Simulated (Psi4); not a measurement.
# AuBr (bromogold): a chain of runs, part 2 of 2

Psi4 1.11.

## Step 3: Vibrational wavenumbers at PBE0/def2-SVP (density fitting, core potential) (run 2)

input.inp

```
memory 1600 MB

molecule {
  Br     1.026848    -0.389067     0.512222
  Au    -0.990407     0.326369    -0.504573
}

set {
  basis                      def2-SVP
  t                          298.15
  rotational_symmetry_number 1
}

energy_value, wavefunction = freq('pbe0', return_wfn=True)
print_variables()
```

The run is started by

```console
$ psi4 -i input.inp -o input.out -n 1
```

input.out:

```text
Psi4 1.11 release

         ----------------------------------------------------------
                                   FINDIF
         ----------------------------------------------------------

  Using finite-differences of gradients to determine vibrational frequencies and
  normal modes. Resulting frequencies are only valid at stationary points.
    Generating geometries for use with 3-point formula.
    Displacement size will be 5.00e-03.
    Number of atoms is 2.
    Number of irreps is 4.
    Number of SALCs is 3.
    Translations projected? 1. Rotations projected? 0.
    Index of SALCs per irrep:
      1 :  0
      2 :
      3 :  1
      4 :  2
    Number of SALCs per irrep:
      Irrep 1: 1
      Irrep 2: 0
      Irrep 3: 1
      Irrep 4: 1
    Number of geometries (including reference) is 5.
    Number of displacements per irrep:
      Irrep 1: 2
      Irrep 2: 0
      Irrep 3: 1
      Irrep 4: 1
 5 displacements needed ...

  //>>>>>>>>>>>>>>>>>>>>>>>>>>>>>>>>>>>//
  //    FiniteDifference Computations  //
  //<<<<<<<<<<<<<<<<<<<<<<<<<<<<<<<<<<<//

    -----------------------------------------------------------------------
                               Psi4 1.11 release

    h
    h
    h

    -----------------------------------------------------------------------

    Memory:     1.5 GiB
    Threads:    1
                ecpint, einsums, f̶o̶r̶t̶e̶, gauxc, gcp, g̶d̶m̶a̶, geometric, g̶p̶u̶_̶d̶f̶c̶c̶,
                i̶n̶t̶e̶g̶r̶a̶t̶o̶r̶x̶x̶, i̶p̶i̶, libefp, m̶d̶i̶, m̶p̶2̶d̶, m̶r̶c̶c̶, ooo,
                o̶p̶e̶n̶f̶e̶r̶m̶i̶o̶n̶p̶s̶i̶4̶, pcmsolver, p̶s̶i̶4̶f̶o̶c̶k̶c̶i̶, p̶s̶i̶x̶a̶s̶,
                p̶y̶e̶i̶n̶s̶u̶m̶s̶, r̶e̶s̶p̶, s̶i̶m̶i̶n̶t̶, s̶n̶s̶m̶p̶2̶,
                v̶2̶r̶d̶m̶_̶c̶a̶s̶s̶c̶f̶

gradient() will perform analytic gradient computation.

   => Loading Basis Set <=

    Name: DEF2-SVP
    Role: ORBITAL
    Keyword: BASIS

    !!!  WARNING: ECP capability is in beta. Please check occupations closely.  !!!

         ---------------------------------------------------------
                                   SCF
                              RKS Reference
                        1 Threads,   1525 MiB Core
         ---------------------------------------------------------

  ==> Geometry <==

    Molecular point group: c2v
    Full point group: C_inf_v

    Geometry (in Bohr), charge = 0, multiplicity = 1:

       Center              X                  Y                   Z               Mass
    ------------   -----------------  -----------------  -----------------  -----------------
         BR           0.000000000000     0.000000000000     3.196979224506    78.918337600000
         AU           0.000000000000     0.000000000000    -1.280929486104   196.966568790000

  Running in c2v symmetry.

  Rotational constants: A = ************  B =      0.05328  C =      0.05328 [cm^-1]
  Rotational constants: A = ************  B =   1597.43044  C =   1597.43044 [MHz]
  Nuclear repulsion =  148.506823827024760

  Charge       = 0
  Multiplicity = 1
  Electrons    = 54
  Nalpha       = 27
  Nbeta        = 27

  ==> Algorithm <==

  SCF Algorithm Type is DF.
  DIIS enabled.
  MOM disabled.
  Fractional occupation disabled.
  Guess Type is SAD.
  Energy threshold   = 1.00e-08
  Density threshold  = 1.00e-08
  Integral threshold = 1.00e-12

  ==> Primary Basis <==

  Basis Set: DEF2-SVP
    Blend: DEF2-SVP
    Number of shells: 24
    Number of basis functions: 64
    Number of Cartesian functions: 72
    Spherical Harmonics?: true
    Max angular momentum: 3

  Core potential: DEF2-SVP
    Number of shells: 4
    Number of ECP primitives: 14
    Number of ECP core electrons: 60
    Max angular momentum: 3

  ==> DFT Potential <==

   => LibXC <=

    Version 7.1.2

   => Composite Functional: PBE0 <=

    PBE0 Hyb-GGA Exchange-Correlation Functional

    Deriv               =              1
    GGA                 =           TRUE
    Meta                =          FALSE

    Exchange Hybrid     =           TRUE
    MP2 Hybrid          =          FALSE

   => Exchange Functionals <=

    0.7500   Perdew, Burke & Ernzerhof

   => Exact (HF) Exchange <=

    0.2500               HF

   => Correlation Functionals <=

    1.0000   Perdew, Burke & Ernzerhof

   => LibXC Density Thresholds  <==

    XC_HYB_GGA_XC_PBEH:  1.00E-15

   => Molecular Quadrature <=

    Radial Scheme          =       TREUTLER
    Pruning Scheme         =           NONE
    Nuclear Scheme         =       TREUTLER

    Blocking Scheme        =         OCTREE
    BS radius alpha        =              1
    Pruning alpha          =              1
    Radial Points          =             75
    Spherical Points       =            302
    Total Points           =          42376
    Total Blocks           =            404
    Max Points             =            254
    Max Functions          =             62
    Weights Tolerance      =       1.00E-15

   => Loading Basis Set <=

    Name: (DEF2-SVP AUX)
    Role: JKFIT
    Keyword: DF_BASIS_SCF

  ==> Integral Setup <==

  DFHelper Memory: AOs need 0.019 GiB; user supplied 1.057 GiB.
  SCF_SUBTYPE=INCORE selected. In-core MEM_DF algorithm will be used.
  Using in-core AOs.

  ==> MemDFJK: Density-Fitted J/K Matrices <==

    J tasked:                   Yes
    K tasked:                   Yes
    wK tasked:                   No
    Memory [MiB]:              1082
    Algorithm:                 Core
    Schwarz Cutoff:           1E-12
    Mask sparsity (%):       1.1230
    Fitting Condition:        1E-10

   => Auxiliary Basis Set <=

  Basis Set: (DEF2-SVP AUX)
    Blend: DEF2-UNIVERSAL-JKFIT
    Number of shells: 111
    Number of basis functions: 513
    Number of Cartesian functions: 736
[... 28 lines left out ...]
   @DF-RKS iter SAD: -2707.42295031228241   -2.70742e+03   0.00000e+00
[... 3 lines left out ...]
   @DF-RKS iter   4: -2709.28440800482213   -3.29718e-02   2.98238e-03 ADIIS/DIIS
[... 3 lines left out ...]
   @DF-RKS iter   8: -2709.29094691768250   -2.11861e-06   9.30345e-06 DIIS
[... 3 lines left out ...]
   @DF-RKS iter  12: -2709.29094701766280   -4.09273e-12   1.57536e-09 DIIS
[... 37 lines left out ...]
    Nuclear Repulsion Energy =            148.5068238270247605
[... 3 lines left out ...]
    Empirical Dispersion Energy =           0.0000000000000000
[... 17 lines left out ...]
 Dipole Y            :          0.0000000            0.0000000            0.0000000
[... 152 lines left out ...]
   @DF-RKS iter SAD: -2707.42283094501499   -2.70742e+03   0.00000e+00
[... 3 lines left out ...]
   @DF-RKS iter   4: -2709.28440457566012   -3.29654e-02   2.98312e-03 ADIIS/DIIS
[... 3 lines left out ...]
   @DF-RKS iter   8: -2709.29094692758645   -2.12777e-06   9.31702e-06 DIIS
[... 3 lines left out ...]
   @DF-RKS iter  12: -2709.29094702793600   -8.18545e-12   1.58170e-09 DIIS
[... 17 lines left out ...]
    Nuclear Repulsion Energy =            148.5289183451267547
[... 3 lines left out ...]
    Empirical Dispersion Energy =           0.0000000000000000
[... 17 lines left out ...]
 Dipole Y            :          0.0000000           -0.0000000           -0.0000000
[... 115 lines left out ...]
   @DF-RKS iter SAD: -2707.39717690496991   -2.70740e+03   0.00000e+00
[... 3 lines left out ...]
   @DF-RKS iter   4: -2709.28411727977573   -3.30027e-02   3.04094e-03 ADIIS/DIIS
[... 3 lines left out ...]
   @DF-RKS iter   8: -2709.29094684572783   -2.36448e-06   9.66073e-06 DIIS
[... 3 lines left out ...]
   @DF-RKS iter  12: -2709.29094695440563   -4.54747e-12   2.04767e-09 DIIS
[... 17 lines left out ...]
    Nuclear Repulsion Energy =            148.4847358813146059
[... 3 lines left out ...]
    Empirical Dispersion Energy =           0.0000000000000000
[... 17 lines left out ...]
 Dipole Y            :          0.0000000           -0.0000000           -0.0000000
[... 143 lines left out ...]
                           Total Energy        Delta E     RMS |[F,P]|
[... 4 lines left out ...]
   @DF-RKS iter   3: -2709.24099772284535   -1.13724e+00   6.77829e-03 ADIIS/DIIS
[... 3 lines left out ...]
   @DF-RKS iter   7: -2709.29094475014062   -2.71253e-05   3.91515e-05 DIIS
[... 3 lines left out ...]
   @DF-RKS iter  11: -2709.29094702134125   -1.90084e-10   5.32218e-08 DIIS
[... 14 lines left out ...]
  @DF-RKS Final Energy: -2709.29094702134398
[... 6 lines left out ...]
    DFT Exchange-Correlation Energy =     -78.5253325930235633
[... 17 lines left out ...]
 Dipole X            :          0.0132226           -0.0130245            0.0001980
[... 111 lines left out ...]
    Weights Tolerance      =       1.00E-15
[... 7 lines left out ...]
   @DF-RKS iter   2: -2708.10333277431118    7.93906e-01   3.73099e-02 ADIIS/DIIS
[... 3 lines left out ...]
   @DF-RKS iter   6: -2709.29091759772700   -7.97632e-04   1.16914e-04 ADIIS/DIIS
[... 3 lines left out ...]
   @DF-RKS iter  10: -2709.29094702081238   -7.73571e-09   3.09628e-07 DIIS
[... 29 lines left out ...]
    Final Occupation by Irrep:
[... 11 lines left out ...]
    Two-Electron Energy =                1338.2828078767406623
[... 3 lines left out ...]
    Total Energy =                      -2709.2909470210092877
[... 56 lines left out ...]
    Weights Tolerance      =       1.00E-15
[... 63 lines left out ...]
    Translational S                         42.743 [cal/(mol K)]      178.837 [J/(mol K)]       0.06811523 [mEh/K] (mol. weight = 275.8849 [u], P = 101325.00 [Pa])
[... 5 lines left out ...]
  Constant volume heat capacity, Cv
    Electronic Cv                            0.000 [cal/(mol K)]        0.000 [J/(mol K)]       0.00000000 [mEh/K]
    Translational Cv                         2.981 [cal/(mol K)]       12.472 [J/(mol K)]       0.00475022 [mEh/K]
    Rotational Cv                            1.987 [cal/(mol K)]        8.314 [J/(mol K)]       0.00316681 [mEh/K]
    Vibrational Cv                           1.764 [cal/(mol K)]        7.382 [J/(mol K)]       0.00281156 [mEh/K]
  Total Cv                                   6.732 [cal/(mol K)]       28.168 [J/(mol K)]       0.01072859 [mEh/K]
  Correction Cv                              0.000 [cal/(mol K)]        0.000 [J/(mol K)]       0.00000000 [mEh/K]

  Constant pressure heat capacity, Cp
    Electronic Cp                            0.000 [cal/(mol K)]        0.000 [J/(mol K)]       0.00000000 [mEh/K]
    Translational Cp                         4.968 [cal/(mol K)]       20.786 [J/(mol K)]       0.00791703 [mEh/K]
    Rotational Cp                            1.987 [cal/(mol K)]        8.314 [J/(mol K)]       0.00316681 [mEh/K]
    Vibrational Cp                           1.764 [cal/(mol K)]        7.382 [J/(mol K)]       0.00281156 [mEh/K]
  Total Cp                                   8.719 [cal/(mol K)]       36.482 [J/(mol K)]       0.01389540 [mEh/K]
  Correction Cp                              0.000 [cal/(mol K)]        0.000 [J/(mol K)]       0.00000000 [mEh/K]

  ==> Thermochemistry Energy Analysis <==

  Raw electronic energy, E_e
  Total E_e, Electronic energy at well bottom                                         -2709.29094702 [Eh]

  Zero-point vibrational energy, ZPVE = Sum_i omega_i / 2,  E_0 = E_e + ZPVE
    Vibrational ZPVE                         0.356 [kcal/mol]        1.490 [kJ/mol]       0.00056746 [Eh]         124.543 [cm^-1]
  Correction ZPVE to E_e                     0.356 [kcal/mol]        1.490 [kJ/mol]       0.00056746 [Eh]         124.543 [cm^-1]
  Total E_0, Enthalpy at 0 [K]                                                        -2709.29037956 [Eh]
  *** Absolute enthalpy, not an enthalpy of formation ***

  Thermal (internal) energy, E (includes ZPVE and finite-temperature corrections)
    Electronic contrib to E beyond E_e       0.000 [kcal/mol]        0.000 [kJ/mol]       0.00000000 [Eh]
    Translational contrib to E               0.889 [kcal/mol]        3.718 [kJ/mol]       0.00141628 [Eh]
    Rotational contrib to E                  0.592 [kcal/mol]        2.479 [kJ/mol]       0.00094418 [Eh]
    Vibrational contrib to E                 0.662 [kcal/mol]        2.770 [kJ/mol]       0.00105522 [Eh]
  Correction E                               2.143 [kcal/mol]        8.968 [kJ/mol]       0.00341568 [Eh]
  Total E, Thermal (internal) energy at  298.15 [K]                                   -2709.28753134 [Eh]

  Enthalpy, H_trans = E_trans + k_B * T = E_trans + P * V
    Electronic contrib to H beyond E_e       0.000 [kcal/mol]        0.000 [kJ/mol]       0.00000000 [Eh]
    Translational contrib to H               1.481 [kcal/mol]        6.197 [kJ/mol]       0.00236046 [Eh]
    Rotational contrib to H                  0.592 [kcal/mol]        2.479 [kJ/mol]       0.00094418 [Eh]
    Vibrational contrib to H                 0.662 [kcal/mol]        2.770 [kJ/mol]       0.00105522 [Eh]
  Correction H                               2.736 [kcal/mol]       11.447 [kJ/mol]       0.00435987 [Eh]
  Total H, Enthalpy at  298.15 [K]                                                    -2709.28658715 [Eh]
  *** Absolute enthalpy, not an enthalpy of formation ***

  Gibbs free energy, G = H - T * S
    Electronic contrib to G beyond E_e       0.000 [kcal/mol]        0.000 [kJ/mol]       0.00000000 [Eh]
    Translational contrib to G             -11.263 [kcal/mol]      -47.123 [kJ/mol]      -0.01794809 [Eh]
    Rotational contrib to G                 -4.897 [kcal/mol]      -20.491 [kJ/mol]      -0.00780455 [Eh]
    Vibrational contrib to G                 0.144 [kcal/mol]        0.604 [kJ/mol]       0.00022989 [Eh]
  Correction G                             -16.016 [kcal/mol]      -67.010 [kJ/mol]      -0.02552275 [Eh]
  Total G, Gibbs energy at  298.15 [K]                                                -2709.31646976 [Eh]
  *** Absolute Gibbs energy, not a free energy of formation ***

  Variable Map:
  ----------------------------------------------------------------------------
  "CURRENT ENERGY"               =>   -2709.290947017663
  "CURRENT REFERENCE ENERGY"     =>   -2709.290947017663
  "DD SOLVATION ENERGY"          =>       0.000000000000
  "DFT FUNCTIONAL TOTAL ENERGY"  =>   -2709.290947017663
  "DFT TOTAL ENERGY"             =>   -2709.290947017663
  "DFT VV10 ENERGY"              =>       0.000000000000
  "DFT XC ENERGY"                =>     -78.525332606936
  "ENTHALPY"                     =>   -2709.286587152408
  "ENTHALPY CORRECTION"          =>       0.004359865255
  "FINDIF NUMBER"                =>       5.000000000000
  "GIBBS FREE ENERGY"            =>   -2709.316469764510
  "GIBBS FREE ENERGY CORRECTION" =>      -0.025522746847
  "GRID ELECTRONS ALPHA"         =>      26.999999965502
  "GRID ELECTRONS BETA"          =>      26.999999965502
  "GRID ELECTRONS TOTAL"         =>      53.999999931004
  "NUCLEAR REPULSION ENERGY"     =>     617.475741175524
  "ONE-ELECTRON ENERGY"          =>   -4117.555248083096
  "PCM POLARIZATION ENERGY"      =>       0.000000000000
  "PE ENERGY"                    =>       0.000000000000
  "SCF ITERATION ENERGY"         =>   -2709.290947017663
  "SCF ITERATIONS"               =>      12.000000000000
  "SCF TOTAL ENERGY"             =>   -2709.290947017663
  "THERMAL ENERGY"               =>   -2709.287531336956
  "THERMAL ENERGY CORRECTION"    =>       0.003415680707
  "TWO-ELECTRON ENERGY"          =>    1338.282809845344
  "ZERO K ENTHALPY"              =>   -2709.290379559627
  "ZPVE"                         =>       0.000567458036

  Array Variable Map:
  ----------------------------------------------------------------------------
  "CURRENT DIPOLE"               =>       0.000000000000 ... -1.331021402177 1 by 3
  "CURRENT DIPOLE GRADIENT"      =>      -0.297313742325 ... 0.426756507041 6 by 3
  "CURRENT GRADIENT"             =>       0.000000000000 ... 0.000009198619 2 by 3
  "CURRENT HESSIAN"              =>       0.000005723061 ... 0.132290941476 6 by 6
  "DFT TOTAL GRADIENT"           =>       0.000000000000 ... 0.000009198619 2 by 3
  "PBE0 DIPOLE GRADIENT"         =>      -0.297313742325 ... 0.426756507041 6 by 3
  "PBE0 TOTAL GRADIENT"          =>       0.000000000000 ... 0.000009198619 2 by 3
  "PBE0 TOTAL HESSIAN"           =>       0.000005723061 ... 0.132290941476 6 by 6
  "SCF DIPOLE"                   =>       0.000000000000 ... -1.331021402177 1 by 3
  "SCF TOTAL ENERGIES"           =>   -2707.422950312282 ... -2709.290947017663 1 by 13
  "SCF TOTAL GRADIENT"           =>       0.000000000000 ... 0.000009198619 2 by 3

    Psi4 run time: 0:00:20.40

[set-up sections that repeat, and orbital energies of the middle runs, are left out above]
```

Standard output:

```text
Warning: used thermodynamics relations inappropriate for low-frequency modes: ['249.0853']
```

Run time: 22 s. Hardware: 1 thread of Intel Xeon Platinum 8488C (Sapphire Rapids), shared host; peak memory 0.39 GiB.

## Step 4: Results

The summary covers parts 1 to 2.

| quantity | value |
| --- | --- |
| run 1, PBE0/def2-SVP: total energy at the end | -2709.29095 Eh |
| run 1, PBE0/def2-SVP: dipole moment | 3.38 D |
| run 1, PBE0/def2-SVP: HOMO energy | -7.60 eV |
| run 1, PBE0/def2-SVP: LUMO energy | -3.72 eV |
| run 1, PBE0/def2-SVP: HOMO–LUMO gap | 3.88 eV |
| run 1, PBE0/def2-SVP: bond length | 2.370 Å |
| run 2, PBE0/def2-SVP: harmonic wavenumber | 249 cm⁻¹ |
| run 2, PBE0/def2-SVP: zero-point energy | 1.5 kJ/mol |
| run 2, PBE0/def2-SVP: ideal-gas entropy at 298.15 K (symmetry number 1 as used) | 62.9 cal/(mol K) |

In words: The optimisation (run 1, PBE0/def2-SVP) took 3 steps and changed the energy by -0.002 eV. The one mode (run 2, PBE0/def2-SVP) is real, so the shape is a minimum at this level.
